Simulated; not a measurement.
# Thallium, beta-Sn type under revPBE: ground state and equation of state, part 2 of 2

The plan for thallium in the beta-Sn type structure: relax it, solve it on a dense k-mesh, then scale the cell to 7 volumes from 88 to 112 % of the relaxed one and try a fit of the equation of state. Spin polarisation is left out. The k-meshes are 11×11×8 for the relaxation; 18×18×16 for the dense run; 12×12×11 for the volumes.

DFT, revPBE, plane waves (420 eV) with PAW, scalar-relativistic. The steps go on from the part before.

## (5) Volume × 0.92

Contents of input.yaml:

```yaml
crystal:
  lattice:
    - [-4.1242481837, 4.0679917904, 1.6685382164]
    - [4.0679917904, -4.1242481837, 1.6685382164]
    - [2.266114808, 2.266114808, -1.7715719037]
  atoms:
    - { symbol: Tl, position: [0.998229632, 0.001770368, 1.0] }
    - { symbol: Tl, position: [0.751770368, 0.248229632, 0.5] }
hamiltonian:
  xc: revpbe
  pseudopotentials:
    kind: paw
    paw:
      Tl: "pseudopotentials/Tl.paw"
basis:
  ecutwfc: 420
  fft_grid_basis: typed
kpoints:
  mp_grid: { grid: [12, 12, 11], shift: [0, 0, 0] }
magnetization:
  spin_polarized: false
scf:
  occupations: { method: fermi_dirac, width: 0.1 }
  lower_state_search: "off"
output:
  stress: true
  write_density: true
  write_potential: true
  elf: true
  volumetric_format: npy
```

The program printed, shortened:

```text
Warning: RAYON_NUM_THREADS=2 ignored (pool sized by the plan → 2); use --threads N
[...]
Pseudopotentials: kind: paw
Pseudopotential: Tl, paw, valence charge 13, recommended cutoff 420 eV (normal), <dir>
Functional definition: revPBE
[...]
Crystal: 2 atoms, lattice volume = 61.135 Å³
Basis set: ecut = 420 eV, 1199 PW (Γ)
Bands: 17, of which v1, the nominal top of the filled ones, is band 13 counted from 1 (12 counted from 0)
Symmetry: 4 space group operations
Space group: C2/c (ITA 15), of the structure as read, at distance tolerance 3.9e-5 Å
k-points: 433 of 1584
[...]
SCF iter   1: F=—  HF=-22909.547719 eV  |F-HF|=—  |Δ(HF+E_count)|=         —  Δρ=1.21e-3  dr2=8.04e-4  ethr=1.77e-3  ⟨swp⟩=5.9  Hψ=35853  notcnv=0
[...]
SCF iter   6: F=-22909.545703 eV  HF=-22909.545703 eV  |F-HF|=1.36e-8  |Δ(HF+E_count)|=   5.29e-8  Δρ=6.55e-6  dr2=5.49e-8  ethr=3.85e-10  ⟨swp⟩=6.0  Hψ=46674  notcnv=0
[...]
SCF converged after 6 iterations
Free energy (F): -22909.545703 eV
[...]
E sigma→0 (E₀):  -22909.525550 eV
Entropy (-TS):   -0.040306 eV (-20.153 meV/atom)
Fermi energy:    9.610122 eV
[...]
--- Stress (GPa, compression-positive) ---
        2.053721      -0.094919       0.113807
       -0.094919       2.053721       0.113807
        0.113807       0.113807       2.396694
  P = ⅓ Tr σ = 2.1680 GPa (21.680 kbar)
--- Band table (eV; the first three rows and the last of 433) ---
  k-point 0: bands = ["-2.1623", "-2.1425", "-2.1078", "-1.9515", "-1.9383", "-1.8278", "-1.8180", "-1.6887", "-1.6744", "-1.5374", "-0.0179", "4.1253", "6.9112", "16.1595", "18.9956", "19.0446", "19.0520"]
[...]
```

Run time: 16 s. Hardware: 2 threads of an x86-64 CPU, shared host; peak memory 0.68 GiB.

The maps below are laid out on this run's own conventional cell (a, b, c = 3.338, 11.586, 3.495 Å).

Density in a lattice plane of the grid's cell (edges 11.59 and 3.50 Å, at 0.000 of the third edge), which holds Tl.

Values in e/Å³, 6 rows by 12 columns:
```
3.17 0.39 0.13 0.36 0.12 0.07 0.13 0.06 0.05 0.11 0.08 0.44
0.36 0.13 0.39 3.17 0.44 0.08 0.11 0.05 0.06 0.13 0.07 0.12
0.11 0.08 0.71 9.06 0.84 0.08 0.08 0.05 0.06 0.13 0.07 0.06
0.36 0.13 0.39 3.17 0.44 0.08 0.11 0.05 0.06 0.13 0.07 0.12
3.17 0.39 0.13 0.36 0.12 0.07 0.13 0.06 0.05 0.11 0.08 0.44
9.10 0.72 0.08 0.11 0.06 0.07 0.13 0.06 0.05 0.08 0.08 0.84
```
Columns run along the first of these edges and rows up along the second, over one cell in 12 and 6 even steps from the bottom left corner. Atoms in the plane (fractional): Tl at (1.00, 1.00), Tl at (0.25, 0.50).

ELF in the same plane.

Ten even steps from ' ' (0.02) to '@' (0.41):
```
==@@%%==++##%%##++----==++==::..::--====--++%%%%
%%##++==%%@@==%%%%++--======::..::==++==----++##
------++@@::  ::@@**----::::....::--====--::::--
%%##++==%%@@==%%%%++--======::..::==++==----++##
==@@%%==++##%%##++----==++==::..::--====--++%%%%
..::@@++--------::::--====--::....::::----**@@::
```
Columns run along the first of these edges and rows up along the second, over one cell in 24 and 6 even steps from the bottom left corner. Atoms in the plane (fractional): Tl at (1.00, 1.00), Tl at (0.25, 0.50).

Both are smooth fields of the valence electrons: close to the nuclei they are not physical.

## (6) Volume × 0.96

input.yaml, as its differences from that of step 5:

```diff
@@ -2,5 +2,5 @@
   lattice:
-    - [-4.1242481837, 4.0679917904, 1.6685382164]
-    - [4.0679917904, -4.1242481837, 1.6685382164]
-    - [2.266114808, 2.266114808, -1.7715719037]
+    - [-4.183173976, 4.1261138114, 1.6923776975]
+    - [4.1261138114, -4.183173976, 1.6923776975]
+    - [2.2984922511, 2.2984922511, -1.7968834935]
   atoms:
@@ -26,5 +26 @@
   stress: true
-  write_density: true
-  write_potential: true
-  elf: true
-  volumetric_format: npy
```

The program printed, shortened:

```text
Warning: RAYON_NUM_THREADS=2 ignored (pool sized by the plan → 2); use --threads N
[...]
[... 3 set-up lines as earlier in the session ...]
[...]
Crystal: 2 atoms, lattice volume = 63.793 Å³
Basis set: ecut = 420 eV, 1241 PW (Γ)
Bands: 17, of which v1, the nominal top of the filled ones, is band 13 counted from 1 (12 counted from 0)
[... 1 set-up line as earlier in the session ...]
Space group: C2/c (ITA 15), of the structure as read, at distance tolerance 4.0e-5 Å
k-points: 433 of 1584
[...]
SCF iter   1: F=—  HF=-22909.573209 eV  |F-HF|=—  |Δ(HF+E_count)|=         —  Δρ=1.21e-3  dr2=9.15e-4  ethr=1.77e-3  ⟨swp⟩=5.9  Hψ=35492  notcnv=0
[...]
SCF iter   6: F=-22909.571040 eV  HF=-22909.571040 eV  |F-HF|=9.20e-10  |Δ(HF+E_count)|=   1.41e-7  Δρ=3.67e-6  dr2=1.57e-8  ethr=3.85e-10  ⟨swp⟩=4.0  Hψ=25605  notcnv=0
[...]
SCF converged after 6 iterations
Free energy (F): -22909.571040 eV
[...]
E sigma→0 (E₀):  -22909.549851 eV
Entropy (-TS):   -0.042379 eV (-21.189 meV/atom)
Fermi energy:    9.066740 eV
[...]
--- Stress (GPa, compression-positive) ---
        0.854151      -0.071643       0.076000
       -0.071643       0.854151       0.076000
        0.076000       0.076000       1.108864
  P = ⅓ Tr σ = 0.9391 GPa (9.391 kbar)
```

Wall time 12 s (2 threads of an x86-64 CPU, shared host); peak memory 0.68 GiB.

## (7) Volume × 1.0

input.yaml, as its differences from that of step 6:

```diff
@@ -2,5 +2,5 @@
   lattice:
-    - [-4.183173976, 4.1261138114, 1.6923776975]
-    - [4.1261138114, -4.183173976, 1.6923776975]
-    - [2.2984922511, 2.2984922511, -1.7968834935]
+    - [-4.2404848508, 4.182642943, 1.7155638348]
+    - [4.182642943, -4.2404848508, 1.7155638348]
+    - [2.3299823594, 2.3299823594, -1.8215013949]
   atoms:
```

The program printed, shortened:

```text
Warning: RAYON_NUM_THREADS=2 ignored (pool sized by the plan → 2); use --threads N
[...]
[... 3 set-up lines as earlier in the session ...]
[...]
Crystal: 2 atoms, lattice volume = 66.451 Å³
Basis set: ecut = 420 eV, 1285 PW (Γ)
Bands: 17, of which v1, the nominal top of the filled ones, is band 13 counted from 1 (12 counted from 0)
[... 2 set-up lines as earlier in the session ...]
k-points: 433 of 1584
[...]
SCF iter   1: F=—  HF=-22909.580534 eV  |F-HF|=—  |Δ(HF+E_count)|=         —  Δρ=1.26e-3  dr2=1.13e-3  ethr=1.77e-3  ⟨swp⟩=5.9  Hψ=35277  notcnv=0
[...]
SCF iter   6: F=-22909.578433 eV  HF=-22909.578433 eV  |F-HF|=4.80e-10  |Δ(HF+E_count)|=   2.09e-7  Δρ=3.85e-6  dr2=2.04e-8  ethr=3.85e-10  ⟨swp⟩=4.0  Hψ=25568  notcnv=0
[...]
SCF converged after 6 iterations
Free energy (F): -22909.578433 eV
[...]
E sigma→0 (E₀):  -22909.556185 eV
Entropy (-TS):   -0.044497 eV (-22.248 meV/atom)
Fermi energy:    8.571005 eV
[...]
--- Stress (GPa, compression-positive) ---
       -0.068653      -0.050324       0.046043
       -0.050324      -0.068653       0.046043
        0.046043       0.046043       0.113592
  P = ⅓ Tr σ = -0.0079 GPa (-0.079 kbar)
```

Wall time 12 s (2 threads of an x86-64 CPU, shared host); peak memory 0.69 GiB.

## (8) Volume × 1.04

input.yaml, as its differences from that of step 7:

```diff
@@ -2,5 +2,5 @@
   lattice:
-    - [-4.2404848508, 4.182642943, 1.7155638348]
-    - [4.182642943, -4.2404848508, 1.7155638348]
-    - [2.3299823594, 2.3299823594, -1.8215013949]
+    - [-4.2962871034, 4.2376840305, 1.7381396321]
+    - [4.2376840305, -4.2962871034, 1.7381396321]
+    - [2.3606435381, 2.3606435381, -1.8454712674]
   atoms:
```

The program printed, shortened:

```text
Warning: RAYON_NUM_THREADS=2 ignored (pool sized by the plan → 2); use --threads N
[...]
[... 3 set-up lines as earlier in the session ...]
[...]
Crystal: 2 atoms, lattice volume = 69.109 Å³
Basis set: ecut = 420 eV, 1357 PW (Γ)
Bands: 17, of which v1, the nominal top of the filled ones, is band 13 counted from 1 (12 counted from 0)
[... 2 set-up lines as earlier in the session ...]
k-points: 433 of 1584
[...]
SCF iter   1: F=—  HF=-22909.574178 eV  |F-HF|=—  |Δ(HF+E_count)|=         —  Δρ=1.26e-3  dr2=1.33e-3  ethr=1.77e-3  ⟨swp⟩=5.9  Hψ=34898  notcnv=0
[...]
SCF iter   6: F=-22909.571990 eV  HF=-22909.571990 eV  |F-HF|=2.18e-9  |Δ(HF+E_count)|=   3.00e-7  Δρ=4.76e-6  dr2=3.16e-8  ethr=3.85e-10  ⟨swp⟩=4.0  Hψ=26192  notcnv=0
[...]
SCF converged after 6 iterations
Free energy (F): -22909.571990 eV
[...]
E sigma→0 (E₀):  -22909.548657 eV
Entropy (-TS):   -0.046666 eV (-23.333 meV/atom)
Fermi energy:    8.116968 eV
[...]
--- Stress (GPa, compression-positive) ---
       -0.779160      -0.031141       0.022173
       -0.031141      -0.779160       0.022173
        0.022173       0.022173      -0.654753
  P = ⅓ Tr σ = -0.7377 GPa (-7.377 kbar)
```

Run time: 13 s. Hardware: 2 threads of an x86-64 CPU, shared host; peak memory 0.7 GiB.

## (9) Volume × 1.08

input.yaml, as its differences from that of step 8:

```diff
@@ -2,5 +2,5 @@
   lattice:
-    - [-4.2962871034, 4.2376840305, 1.7381396321]
-    - [4.2376840305, -4.2962871034, 1.7381396321]
-    - [2.3606435381, 2.3606435381, -1.8454712674]
+    - [-4.3506762583, 4.2913312956, 1.7601437355]
+    - [4.2913312956, -4.3506762583, 1.7601437355]
+    - [2.3905282744, 2.3905282744, -1.8688341433]
   atoms:
```

The program printed, shortened:

```text
Warning: RAYON_NUM_THREADS=2 ignored (pool sized by the plan → 2); use --threads N
[...]
[... 3 set-up lines as earlier in the session ...]
[...]
Crystal: 2 atoms, lattice volume = 71.767 Å³
Basis set: ecut = 420 eV, 1405 PW (Γ)
Bands: 17, of which v1, the nominal top of the filled ones, is band 13 counted from 1 (12 counted from 0)
[... 1 set-up line as earlier in the session ...]
Space group: C2/c (ITA 15), of the structure as read, at distance tolerance 4.2e-5 Å
k-points: 433 of 1584
[...]
SCF iter   1: F=—  HF=-22909.557154 eV  |F-HF|=—  |Δ(HF+E_count)|=         —  Δρ=1.29e-3  dr2=1.61e-3  ethr=1.77e-3  ⟨swp⟩=5.9  Hψ=34542  notcnv=0
[...]
SCF iter   6: F=-22909.554896 eV  HF=-22909.554896 eV  |F-HF|=3.69e-9  |Δ(HF+E_count)|=   4.03e-7  Δρ=5.54e-6  dr2=4.42e-8  ethr=3.85e-10  ⟨swp⟩=4.1  Hψ=26271  notcnv=0
[...]
SCF converged after 6 iterations
Free energy (F): -22909.554896 eV
[...]
E sigma→0 (E₀):  -22909.530453 eV
Entropy (-TS):   -0.048888 eV (-24.444 meV/atom)
Fermi energy:    7.699600 eV
[...]
--- Stress (GPa, compression-positive) ---
       -1.325610      -0.014336       0.003252
       -0.014336      -1.325610       0.003252
        0.003252       0.003252      -1.246461
  P = ⅓ Tr σ = -1.2992 GPa (-12.992 kbar)
```

It took 14 s on 2 threads of an x86-64 CPU, shared host; peak memory 0.71 GiB.

## (10) Volume × 1.12

input.yaml, as its differences from that of step 9:

```diff
@@ -2,5 +2,5 @@
   lattice:
-    - [-4.3506762583, 4.2913312956, 1.7601437355]
-    - [4.2913312956, -4.3506762583, 1.7601437355]
-    - [2.3905282744, 2.3905282744, -1.8688341433]
+    - [-4.4037385154, 4.3436697623, 1.7816110187]
+    - [4.3436697623, -4.4037385154, 1.7816110187]
+    - [2.4196839317, 2.4196839317, -1.89162705]
   atoms:
```

The program printed, shortened:

```text
Warning: RAYON_NUM_THREADS=2 ignored (pool sized by the plan → 2); use --threads N
[...]
[... 3 set-up lines as earlier in the session ...]
[...]
Crystal: 2 atoms, lattice volume = 74.425 Å³
Basis set: ecut = 420 eV, 1449 PW (Γ)
Bands: 17, of which v1, the nominal top of the filled ones, is band 13 counted from 1 (12 counted from 0)
[... 2 set-up lines as earlier in the session ...]
k-points: 433 of 1584
[...]
SCF iter   1: F=—  HF=-22909.531913 eV  |F-HF|=—  |Δ(HF+E_count)|=         —  Δρ=1.33e-3  dr2=1.91e-3  ethr=1.77e-3  ⟨swp⟩=5.9  Hψ=34177  notcnv=0
[...]
SCF iter   6: F=-22909.529622 eV  HF=-22909.529622 eV  |F-HF|=4.55e-9  |Δ(HF+E_count)|=   5.28e-7  Δρ=6.26e-6  dr2=6.00e-8  ethr=3.85e-10  ⟨swp⟩=4.1  Hψ=26324  notcnv=0
[...]
SCF converged after 6 iterations
Free energy (F): -22909.529622 eV
[...]
E sigma→0 (E₀):  -22909.504041 eV
Entropy (-TS):   -0.051161 eV (-25.580 meV/atom)
Fermi energy:    7.314634 eV
[...]
--- Stress (GPa, compression-positive) ---
       -1.744440       0.000111      -0.011717
        0.000111      -1.744440      -0.011717
       -0.011717      -0.011717      -1.700020
  P = ⅓ Tr σ = -1.7296 GPa (-17.296 kbar)
```

Wall time 17 s (2 threads of an x86-64 CPU, shared host); peak memory 0.71 GiB.

## (11) Fitting the volumes

The cell was scaled evenly, with its shape and the fractional positions fixed.

```
V (Å³/atom)  E − E₀ (meV/atom)  P from the stress (GPa)  P from the fit (GPa)
     29.238               39.2                     3.77                  3.70
     30.567               15.3                     2.17                  2.11
     31.896                3.2                     0.94                  0.88
     33.225                0.0                    -0.01                 -0.07
     34.555                3.8                    -0.74                 -0.80
     35.884               12.9                    -1.30                 -1.37
     37.213               26.1                    -1.73                 -1.80
```

A third-order Birch-Murnaghan fit gives V₀ = 33.111 Å³/atom, B₀ = 21 GPa and B₀′ = 5.5; it misses no point by more than 0.01 meV/atom.

The fit is made to E(σ → 0), while the stress belongs to the free energy F; that is one source of the offset between the two pressures.

## (12) Results

What follows sums up all 2 parts.

| quantity | value |
| --- | --- |
| space group (spins left aside) | C2/c (No. 15) |
| conventional cell | a = 3.432 Å, b = 11.912 Å, c = 3.594 Å, β = 115.24° |
| volume | 33.225 Å³/atom |
| shortest distance | 3.432 Å |
| gap on the mesh | none (levels filled in part) |
| relative to hcp | +29 meV/atom |
| V₀, B₀, B₀′ | 33.111 Å³/atom, 21 GPa, 5.5 |

What this shows: The relaxation enlarged the cell by 12.9 % in volume. The cell has left its prototype: it ends as C2/c. What follows belongs to that structure, not to the type named at the start. The mesh has less symmetry than the lattice, which may have let the distortion in. It lies 29 meV/atom above the element's reference form at the same level (hcp, from a run of its own). Levels at the Fermi energy are filled in part, as in a metal. The fitted modulus is 21 GPa; letting shape and positions relax at each volume could only lower it.
